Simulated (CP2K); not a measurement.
# PM6 run of C2H2BCl (SMILES ClB1C=C1)

Aim: the energy change on altering one bond length of C2H2BCl at PM6, from 2 runs. 

The results are computed with CP2K 2026.2.

2 further runs of the same task are left out: 2 that didn't finish.

### Step 1. The system as given

C2H2BCl: 6 atoms, total charge 0, spin state singlet. As SMILES, `ClB1C=C1`. Geometry: relaxed at GFN2-xTB.

Bond lengths: Cl1–B2 1.694 Å, B2–C3 1.488 Å, B2–C4 1.489 Å, C3–C4 1.359 Å, C3–H5 1.071 Å, C4–H6 1.071 Å. Angles: Cl1–B2–C3 152.8°, Cl1–B2–C4 152.9°, C3–B2–C4 54.3°, B2–C3–C4 62.8°, B2–C4–C3 62.8°, B2–C3–H5 160.0°, C4–C3–H5 137.2°, B2–C4–H6 160.0°, C3–C4–H6 137.2°.

### Step 2. A single-point energy at PM6

Input file gas.inp:

```
&FORCE_EVAL
   METHOD Quickstep
   &DFT
      CHARGE 0
      MULTIPLICITY 1
      &QS
         METHOD PM6
         EPS_DEFAULT 1.0E-10
         &SE
            &COULOMB
               CUTOFF [angstrom] 50
               RC_RANGE [angstrom] 0
            &END COULOMB
            &EXCHANGE
               CUTOFF [angstrom] 50
               RC_RANGE [angstrom] 0
            &END EXCHANGE
         &END SE
      &END QS
      &POISSON
         PERIODIC NONE
         POISSON_SOLVER ANALYTIC
      &END POISSON
      &SCF
         SCF_GUESS ATOMIC
         EPS_SCF 1.0E-06
         MAX_SCF 40
         &OT ON
            MINIMIZER DIIS
            PRECONDITIONER FULL_ALL
         &END OT
         &OUTER_SCF
            EPS_SCF 1.0E-06
            MAX_SCF 5
         &END OUTER_SCF
      &END SCF
      &PRINT
         &MOMENTS
            PERIODIC F
            REFERENCE COM
            MAX_MOMENT 1
         &END MOMENTS
         &MO_CUBES
            NLUMO 5
            NHOMO -1
            WRITE_CUBE F
         &END MO_CUBES
         &HIRSHFELD OFF
         &END HIRSHFELD
      &END PRINT
   &END DFT
   &SUBSYS
      &CELL
         ABC [angstrom] 18.1 18.6 19.8
         PERIODIC NONE
      &END CELL
      &COORD
         Cl    -1.126480    -0.595050     2.193850
         B     -0.375220    -0.197750     0.728810
         C      0.397230     0.714240    -0.158430
         C      0.029620    -0.488330    -0.673830
         H      0.933090     1.579890    -0.489760
         H      0.141760    -1.013000    -1.600630
      &END COORD
      &TOPOLOGY
         &CENTER_COORDINATES
         &END CENTER_COORDINATES
      &END TOPOLOGY
   &END SUBSYS
&END FORCE_EVAL

&GLOBAL
   PROJECT_NAME gas
   RUN_TYPE ENERGY
   PRINT_LEVEL MEDIUM
&END GLOBAL
```

The run is started by

```console
$ OMP_NUM_THREADS=1 cp2k.psmp gas.inp > gas.out
```

What it wrote, shortened:

```text
CP2K| version string:                                       CP2K version 2026.2
[...]
 GLOBAL| Method name                                                        CP2K
[...]
 GLOBAL| Run type                                                         ENERGY
[...]
                             - Atoms:                                          6
[...]
                             - Spherical basis functions:                     23
[...]
 Number of electrons:                                                         20
[...]
     1 OT DIIS     0.15E+00    0.0     0.35079980       -18.0341026734 -1.80E+01
[...]
     5 OT DIIS     0.15E+00    0.0     0.00000097       -21.3314176662 -9.40E-10
  *** SCF run converged in     5 steps ***
  Core-core repulsion energy [eV]:                            915.22459270193758
  Core Hamiltonian energy [eV]:                              -912.44844223559130
  Two-electron integral energy [eV]:                        -1166.46708957085866
  Electronic energy [eV]:                                   -1495.68198702102063
  Total energy [eV]:                                         -580.45739431908305
  Atomic reference energy [eV]:                               581.82446489417669
  Heat of formation [kcal/mol]:                                31.52539888428037
[...]
 SE_DIPOLE| Moment [Debye]         -0.53380885      -0.28102358       1.03844899
 SE_DIPOLE| Derivative [a.u.]       0.00000000       0.00000000       0.00000000
 *** WARNING in qs_scf_post_se.F:140 :: Printing of MO cube files not ***
 *** implemented for Semi-Empirical method.                           ***
 ENERGY| Total FORCE_EVAL ( QS ) energy [hartree]            -21.331417666184880
[...]
```

Run time: 0.91 s. Hardware: 1 thread of Arm Neoverse N1, shared host; peak memory 0.14 GiB.

### Step 3. The distorted shape

Input file molecule.inp:

```
&force_eval
    method QS
    &dft
        &qs
            method PM6
            eps_default 1.0E-10
            &se
                &coulomb
                    cutoff [angstrom] 50
                    rc_range [angstrom] 0
                &end coulomb
                &exchange
                    cutoff [angstrom] 50
                    rc_range [angstrom] 0
                &end exchange
            &end se
        &end qs
        &poisson
            periodic NONE
            poisson_solver ANALYTIC
        &end poisson
        &scf
            scf_guess ATOMIC
            eps_scf 1.0E-06
            max_scf 40
            &ot
                minimizer DIIS
                preconditioner FULL_ALL
            &end ot
            &outer_scf
                eps_scf 1.0E-06
                max_scf 5
            &end outer_scf
        &end scf
        &print
            &moments
                periodic F
                reference COM
                max_moment 1
            &end moments
            &mo_cubes
                nlumo 5
                nhomo -1
                write_cube F
            &end mo_cubes
            &hirshfeld OFF
            &end hirshfeld
        &end print
    &end dft
    &subsys
        &cell
            abc 18.1 18.9 20.4
            periodic NONE
        &end cell
        &coord
            Cl    -1.193761    -0.280262     2.749905
            B     -0.442501     0.117038     1.284865
            C      0.329949     1.029028     0.397625
            C     -0.037661    -0.173542    -0.117775
            H      0.865809     1.894678     0.066295
            H      0.141760    -1.013000    -1.600630
        &end coord
        &topology
            &center_coordinates
            &end center_coordinates
        &end topology
    &end subsys
&end force_eval

&global
    project_name molecule
    run_type ENERGY
    print_level MEDIUM
&end global
```

The run is started by

```console
$ OMP_NUM_THREADS=1 cp2k.psmp -i molecule.inp -o molecule.out
```

What it wrote, shortened:

```text
CP2K| version string:                                       CP2K version 2026.2
[...]
 GLOBAL| Method name                                                        CP2K
[...]
 GLOBAL| Run type                                                         ENERGY
[...]
                             - Atoms:                                          6
[...]
                             - Spherical basis functions:                     23
[...]
 Number of electrons:                                                         20
[...]
     1 OT DIIS     0.15E+00    0.0     0.32710238       -18.1174706322 -1.81E+01
[...]
     6 OT DIIS     0.15E+00    0.0     0.00000087       -21.2148084290 -6.42E-10
  *** SCF run converged in     6 steps ***
  Core-core repulsion energy [eV]:                            890.47100170656188
  Core Hamiltonian energy [eV]:                              -907.96806614378067
  Two-electron integral energy [eV]:                        -1119.57446233648352
  Electronic energy [eV]:                                   -1467.75529731202255
  Total energy [eV]:                                         -577.28429560546056
  Atomic reference energy [eV]:                               581.82446489417669
  Heat of formation [kcal/mol]:                               104.69879934262418
[...]
 SE_DIPOLE| Moment [Debye]         -0.66932885       0.29009076       2.08309784
 SE_DIPOLE| Derivative [a.u.]       0.00000000       0.00000000       0.00000000
 *** WARNING in qs_scf_post_se.F:140 :: Printing of MO cube files not ***
 *** implemented for Semi-Empirical method.                           ***
 ENERGY| Total FORCE_EVAL ( QS ) energy [hartree]            -21.214808429023353
[...]
```

It took 0.99 s on 1 thread of Arm Neoverse N1, shared host; peak memory 0.14 GiB.

### Step 4. Results

At PM6:

| quantity | value |
| --- | --- |
| first shape: total energy | -21.33142 Eh |
| first shape: dipole moment | 1.20 D |
| first shape: heat of formation | 31.5 kcal/mol |
| distorted shape: total energy | -21.21481 Eh |
| distorted shape: dipole moment | 2.21 D |
| distorted shape: heat of formation | 104.7 kcal/mol |
| energy change with the C4–H6 bond stretched from 1.071 to 1.713 Å | 3.173 eV |

**Reading.** With the C4–H6 bond stretched from 1.071 to 1.713 Å the energy rises by 3.17 eV (73 kcal/mol). The first shape isn't relaxed at this level, so the change isn't measured from a minimum.
